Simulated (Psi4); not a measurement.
# A workflow on C2F5 (pentafluoroethyl)

Aim: a series of 9 runs (UM06-2X/def2-SVP) of C2F5. 

The results are computed with Psi4 1.11.

## 1. The system as given

The species is C2F5 (7 atoms), meant as a doublet with charge 0. SMILES: `F[C](F)C(F)(F)F`. The shape is that of a PBE0-D4/def2-TZVP optimisation.

Bond lengths: F1–C2 1.312 Å, C2–F3 1.312 Å, C2–C4 1.514 Å, C4–F5 1.327 Å, C4–F6 1.327 Å, C4–F7 1.338 Å. Angles: F1–C2–F3 112.2°, F1–C2–C4 114.4°, F3–C2–C4 114.4°, C2–C4–F5 109.8°, C2–C4–F6 109.7°, C2–C4–F7 111.6°, F5–C4–F6 109.4°, F5–C4–F7 108.1°, F6–C4–F7 108.1°.

## 2. A single-point energy at UM06-2X/def2-SVP (density fitting) (run 1)

File job.in:

```
memory 1600 MB

molecule m {
  0 2
  F      2.94991917    -1.59874610     0.96933502
  C      0.60851071    -0.88518551     1.36655545
  F     -0.87707859    -2.79911903     1.89475280
  C     -0.43150006     0.90858032    -0.60567612
  F      1.09218611     2.88578187    -0.84058797
  F     -2.71137904     1.69340248     0.08171176
  F     -0.63063940    -0.20473293    -2.86607202
  units bohr
  symmetry c1
}

set {
  basis     def2-SVP
  reference uks
}

result, w = energy('m06-2x', return_wfn=True)
```

Command:

```
$ psi4 -i job.in -o job.out -n 1
```

job.out, shortened:

```text
[...]
  Running in c1 symmetry.
[...]
  Nuclear repulsion =  346.112002489475856
[...]
  Multiplicity = 2
[...]
  Nalpha       = 29
  Nbeta        = 28
[...]
    Number of basis functions: 98
[...]
   @DF-UKS iter   1:  -574.63883861483748   -1.74502e-01   5.07832e-03 DIIS/ADIIS
[...]
   @DF-UKS iter  10:  -574.72518315703610   -4.75472e-09   2.97012e-07 DIIS
[...]
   @S^2 Observed:                7.530532374E-01
[...]
    Orbital Energies [Eh]
    ---------------------
    Alpha Occupied:
       1A    -25.319858     2A    -25.319853     3A    -25.308289
       4A    -25.308256     5A    -25.305026     6A    -10.837475
       7A    -10.758861     8A     -1.479112     9A     -1.448195
      10A     -1.390191    11A     -1.375758    12A     -1.373900
      13A     -0.901120    14A     -0.794318    15A     -0.741119
      16A     -0.728145    17A     -0.723219    18A     -0.691606
      19A     -0.666732    20A     -0.612321    21A     -0.594498
      22A     -0.591237    23A     -0.590603    24A     -0.564230
      25A     -0.552487    26A     -0.545751    27A     -0.532310
      28A     -0.502816    29A     -0.335907
    Alpha Virtual:
[...]
  @DF-UKS Final Energy:  -574.72518315703610
   => Energetics <=
    Nuclear Repulsion Energy =            346.1120024894758558
    One-Electron Energy =               -1485.4533658388436379
    Two-Electron Energy =                 594.8406266324694798
    DFT Exchange-Correlation Energy =     -30.2244464401376973
    Empirical Dispersion Energy =           0.0000000000000000
    VV10 Nonlocal Energy =                  0.0000000000000000
    Total Energy =                       -574.7251831570360991
[...]
 Multipole Moments:
 ------------------------------------------------------------------------------------
     Multipole            Electronic (a.u.)      Nuclear  (a.u.)        Total (a.u.)
 ------------------------------------------------------------------------------------
 L = 1.  Multiply by 2.5417464519 to convert [e a0] to [Debye]
 Dipole X            :         -0.0065363            0.0623769            0.0558405
 Dipole Y            :         -0.0370789            0.0082463           -0.0288327
 Dipole Z            :         -0.0756801            0.2681329            0.1924528
 Magnitude           :                                                    0.2024539
[...]
```

Wall time 11 s (1 thread of AMD EPYC 9R45 (Zen 5), shared host); peak memory 1.1 GiB.

## 3. The distorted shape: the energy at UM06-2X/def2-SVP (density fitting) (run 2)

File input.in:

```
memory 1600 mb

molecule mol {
  0 2
  F      1.380096    -0.783735     0.567502
  C      0.141076    -0.406135     0.777702
  F     -0.645064    -1.418945     1.057212
  C     -0.409274     0.543085    -0.265958
  F      0.397026     1.589375    -0.390268
  F     -1.434800     0.896110     0.043240
  F     -0.514654    -0.046055    -1.462108
  symmetry c1
}

set globals {
  basis     def2-SVP
  reference uks
}

set reference uhf
set stability_analysis follow
set max_attempts 5
energy("scf")
set reference uks
set stability_analysis none
set guess read
set guess_mix false

energy_value, wavefunction = energy("m06-2x", return_wfn=True)
```

Command:

```
$ psi4 input.in input.out -n 1
```

input.out, shortened:

```text
[...]
  Running in c1 symmetry.
[...]
  Nuclear repulsion =  355.121223989868895
[...]
  Multiplicity = 2
[...]
  Nalpha       = 29
  Nbeta        = 28
[...]
    Number of basis functions: 98
[...]
   @DF-UHF iter   1:  -572.24072687706359    2.97082e-02   5.86299e-03 ADIIS/DIIS
[...]
   @DF-UKS iter   8:  -574.67547932174762   -9.90997e-09   7.43411e-07 DIIS
[...]
   @S^2 Observed:                7.529464596E-01
[...]
    Orbital Energies [Eh]
    ---------------------
    Alpha Occupied:
       1A    -25.345751     2A    -25.315309     3A    -25.308922
       4A    -25.286524     5A    -25.283552     6A    -10.823055
       7A    -10.743949     8A     -1.580167     9A     -1.444776
      10A     -1.399611    11A     -1.378899    12A     -1.361996
      13A     -0.901121    14A     -0.822686    15A     -0.761425
      16A     -0.759226    17A     -0.748197    18A     -0.691124
      19A     -0.663768    20A     -0.626224    21A     -0.598063
      22A     -0.592448    23A     -0.585424    24A     -0.562666
      25A     -0.547297    26A     -0.539338    27A     -0.522988
      28A     -0.489310    29A     -0.327062
    Alpha Virtual:
[...]
  @DF-UKS Final Energy:  -574.67547932174762
   => Energetics <=
    Nuclear Repulsion Energy =            355.1212239898688949
    One-Electron Energy =               -1503.0686495605150412
    Two-Electron Energy =                 603.5678852912517414
    DFT Exchange-Correlation Energy =     -30.2959390423532327
    Empirical Dispersion Energy =           0.0000000000000000
    VV10 Nonlocal Energy =                  0.0000000000000000
    Total Energy =                       -574.6754793217476163
[...]
 Multipole Moments:
 ------------------------------------------------------------------------------------
     Multipole            Electronic (a.u.)      Nuclear  (a.u.)        Total (a.u.)
 ------------------------------------------------------------------------------------
 L = 1.  Multiply by 2.5417464519 to convert [e a0] to [Debye]
 Dipole X            :         -0.3145544            0.0279507           -0.2866036
 Dipole Y            :          0.0706547            0.0200972            0.0907519
 Dipole Z            :          0.0114096            0.2785125            0.2899221
 Magnitude           :                                                    0.4176510
[...]
```

Run time: 12 s. Hardware: 1 thread of AMD EPYC 9R45 (Zen 5), shared host; peak memory 1.1 GiB.

## 4. The distorted shape: a single-point energy at UM06-2X/def2-SVP (density fitting) (run 3)

File job.dat:

```
memory 1600 mb

molecule geom {
  0 2
  F
  C 1 1.312226
  F 2 1.312222 1 112.19077
  C 2 1.514308 3 114.38599 1 132.43862
  F 4 1.326761 2 109.75704 3 174.43932
  F 4 1.5258 5 109.3566 2 120.43373
  F 4 1.337522 5 108.14647 2 -122.01838
  symmetry c1
}

set basis def2-SVP
set reference uks

set reference uhf
set stability_analysis follow
set max_attempts 5
energy('scf')
set reference uks
set stability_analysis none
set guess read
set guess_mix false

result, w = energy('m06-2x', return_wfn=True)
```

Command:

```
$ psi4 -n 1 job.dat job.out
```

job.out, shortened:

```text
[...]
  Running in c1 symmetry.
[...]
  Nuclear repulsion =  338.533153157829361
[...]
  Multiplicity = 2
[...]
  Nalpha       = 29
  Nbeta        = 28
[...]
    Number of basis functions: 98
[...]
   @DF-UHF iter   1:  -572.20812882326675   -7.90881e-01   6.47673e-03 ADIIS/DIIS
[...]
   @DF-UKS iter   8:  -574.70113855301474   -2.20542e-08   7.69646e-07 DIIS
[...]
   @S^2 Observed:                7.531938144E-01
[...]
    Orbital Energies [Eh]
    ---------------------
    Alpha Occupied:
       1A    -25.328855     2A    -25.326479     3A    -25.324137
       4A    -25.323108     5A    -25.275773     6A    -10.851544
       7A    -10.770408     8A     -1.470959     9A     -1.450655
      10A     -1.394778    11A     -1.386451    12A     -1.308954
      13A     -0.908285    14A     -0.795282    15A     -0.738882
      16A     -0.724503    17A     -0.714665    18A     -0.684013
      19A     -0.669164    20A     -0.618304    21A     -0.596667
      22A     -0.588591    23A     -0.573081    24A     -0.563990
      25A     -0.558324    26A     -0.526381    27A     -0.517801
      28A     -0.505233    29A     -0.343365
    Alpha Virtual:
[...]
  @DF-UKS Final Energy:  -574.70113855301474
   => Energetics <=
    Nuclear Repulsion Energy =            338.5331531578293607
    One-Electron Energy =               -1470.4033838920993276
    Two-Electron Energy =                 587.3488115016398297
    DFT Exchange-Correlation Energy =     -30.1797193203845033
    Empirical Dispersion Energy =           0.0000000000000000
    VV10 Nonlocal Energy =                  0.0000000000000000
    Total Energy =                       -574.7011385530147436
[...]
 Multipole Moments:
 ------------------------------------------------------------------------------------
     Multipole            Electronic (a.u.)      Nuclear  (a.u.)        Total (a.u.)
 ------------------------------------------------------------------------------------
 L = 1.  Multiply by 2.5417464519 to convert [e a0] to [Debye]
 Dipole X            :         -0.1135689            0.2697815            0.1562125
 Dipole Y            :         -0.0292512           -0.0205313           -0.0497825
 Dipole Z            :         -0.3108685           -0.0511594           -0.3620279
 Magnitude           :                                                    0.3974228
[...]
```

Run time: 12 s. Hardware: 1 thread of AMD EPYC 9R45 (Zen 5), shared host; peak memory 1.1 GiB.

Runs 4 to 8 aren't shown in full; the table further down has their settings and results.

## 5. The distorted shape: a single-point energy at UM06-2X/def2-SVP (density fitting) (run 9)

File input.dat:

```
memory 1600 mb

molecule m {
  0 2
  F
  C 1 1.312226
  F 2 1.312222 1 112.19077
  C 2 1.514308 3 114.38599 1 132.43862
  F 4 1.326761 2 109.75704 3 174.43932
  F 4 3.9803 5 109.3566 2 120.43374
  F 4 1.337522 5 108.14647 2 -122.01838
  symmetry c1
}

set {
  basis              def2-SVP
  reference          uks
  level_shift        0.3
  level_shift_cutoff 1e-09
  d_convergence      1e-06
  maxiter            150
}

set reference uhf
set stability_analysis follow
set max_attempts 5
energy("scf")
set reference uks
set stability_analysis none
set guess read
set guess_mix false

energy_value, wavefunction = energy("m06-2x", return_wfn=True)
```

Command:

```
$ psi4 -n 1 input.dat output.dat
```

output.dat, shortened:

```text
[...]
  Running in c1 symmetry.
[...]
  Nuclear repulsion =  293.001996788726615
[...]
  Multiplicity = 2
[...]
  Nalpha       = 29
  Nbeta        = 28
[...]
    Number of basis functions: 98
[...]
   @DF-UHF iter   1:  -571.70815337427325   -7.82271e-01   8.32740e-03 DIIS/ADIIS/SHIFT
[...]
   @DF-UKS iter  10:  -574.51376725746763   -3.31100e-08   5.74241e-07 DIIS/SHIFT
[...]
   @S^2 Observed:                1.756315975E+00
[...]
    Orbital Energies [Eh]
    ---------------------
    Alpha Occupied:
       1A    -25.310746     2A    -25.309620     3A    -25.308924
       4A    -25.306071     5A    -25.302807     6A    -10.758853
       7A    -10.751290     8A     -1.449047     9A     -1.428291
      10A     -1.379000    11A     -1.365064    12A     -1.232549
      13A     -0.886294    14A     -0.775733    15A     -0.713520
      16A     -0.703790    17A     -0.690760    18A     -0.657729
      19A     -0.645047    20A     -0.600837    21A     -0.581729
      22A     -0.574064    23A     -0.548470    24A     -0.538647
      25A     -0.527534    26A     -0.527268    27A     -0.518779
      28A     -0.348885    29A     -0.324151
    Alpha Virtual:
[...]
  @DF-UKS Final Energy:  -574.51376725746763
   => Energetics <=
    Nuclear Repulsion Energy =            293.0019967887266148
    One-Electron Energy =               -1380.2230922613989605
    Two-Electron Energy =                 542.8332614771663884
    DFT Exchange-Correlation Energy =     -30.1259332619615705
    Empirical Dispersion Energy =           0.0000000000000000
    VV10 Nonlocal Energy =                  0.0000000000000000
    Total Energy =                       -574.5137672574676344
[...]
 Multipole Moments:
 ------------------------------------------------------------------------------------
     Multipole            Electronic (a.u.)      Nuclear  (a.u.)        Total (a.u.)
 ------------------------------------------------------------------------------------
 L = 1.  Multiply by 2.5417464519 to convert [e a0] to [Debye]
 Dipole X            :         -0.0456929            0.2133826            0.1676897
 Dipole Y            :          0.0472221           -0.0272530            0.0199691
 Dipole Z            :          0.7440958           -0.5147082            0.2293876
 Magnitude           :                                                    0.2848460
[...]
```

Run time: 13 s. Hardware: 1 thread of AMD EPYC 9R45 (Zen 5), shared host; peak memory 0.97 GiB.

## 6. Overview of the runs

| run | start | level shift | partner | energy (Eh) | dipole moment (D) | HOMO energy (eV) | LUMO energy (eV) | wall time |
| --- | --- | --- | --- | --- | --- | --- | --- | --- |
| 1 | – | – | base | -574.725183 | 0.51 | -9.14 | -1.45 | 11 s |
| 2 | stable UHF solution | – | C4–F6 1.13 Å | -574.675479 | 1.06 | -8.90 | -1.25 | 12 s |
| 3 | stable UHF solution | – | C4–F6 1.53 Å | -574.701139 | 1.01 | -9.34 | -1.65 | 12 s |
| 4 | stable UHF solution | – | C4–F6 1.72 Å | -574.657385 | 1.73 | -9.53 | -1.88 | 13 s |
| 5 | stable UHF solution | – | C4–F6 1.99 Å | -574.597600 | 2.65 | -9.75 | -2.67 | 18 s |
| 6 | stable UHF solution | – | C4–F6 2.39 Å | -574.541687 | 1.62 | -9.44 | -3.58 | 15 s |
| 7 | stable UHF solution | – | C4–F6 2.92 Å | -574.514329 | 0.92 | -8.76 | -4.30 | 17 s |
| 8 | stable UHF solution | – | C4–F6 3.98 Å | not converged | – | – | – | 5.4 s |
| 9 | stable UHF solution | 0.3 | C4–F6 3.98 Å | -574.513767 | 0.72 | -8.82 | – | 13 s |

## 7. What came out

| quantity | value |
| --- | --- |
| distorted shape, run 9: total energy | -574.51377 Eh |
| distorted shape, run 9: dipole moment | 0.72 D |
| distorted shape, run 9: HOMO energy (highest over α and β) | -8.82 eV |
| distorted shape, run 9: ⟨S²⟩ | 1.756 |
| energy change with the C4–F6 bond stretched from 1.327 to 2.919 Å | 5.738 eV |
| energy change with the C4–F6 bond stretched from 1.327 to 1.526 Å | 0.654 eV |
| energy change with the C4–F6 bond stretched from 1.327 to 1.725 Å | 1.845 eV |
| energy change with the C4–F6 bond stretched from 1.327 to 1.990 Å | 3.472 eV |
| energy change with the C4–F6 bond stretched from 1.327 to 3.980 Å | 5.753 eV |
| energy change with the C4–F6 bond stretched from 1.327 to 2.388 Å | 4.993 eV |
| energy change with the C4–F6 bond shortened from 1.327 to 1.128 Å | 1.353 eV |

What this shows: With the C4–F6 bond stretched from 1.327 to 2.919 Å the energy rises by 5.74 eV (554 kJ/mol). The first shape isn't relaxed at this level, so the change isn't measured from a minimum. With the C4–F6 bond stretched from 1.327 to 1.526 Å the energy rises by 0.65 eV (63.1 kJ/mol). With the C4–F6 bond stretched from 1.327 to 1.725 Å the energy rises by 1.84 eV (43 kcal/mol). With the C4–F6 bond stretched from 1.327 to 1.990 Å the energy rises by 3.47 eV (335 kJ/mol). With the C4–F6 bond stretched from 1.327 to 3.980 Å the energy rises by 5.75 eV (555 kJ/mol). With the C4–F6 bond stretched from 1.327 to 2.388 Å the energy rises by 4.99 eV (482 kJ/mol). The lowest energy is that of run 1; the highest lies 5.753 eV above it. Spin contamination of the reference: run 9 ⟨S²⟩ = 1.76, run 7 ⟨S²⟩ = 1.74, run 6 ⟨S²⟩ = 1.39. Where it is this large, the reference is a mixture of spin states, and values that rest on it are in doubt. All runs together took 2 min, the longest 18 s. 1 of the 9 runs did not end normally.
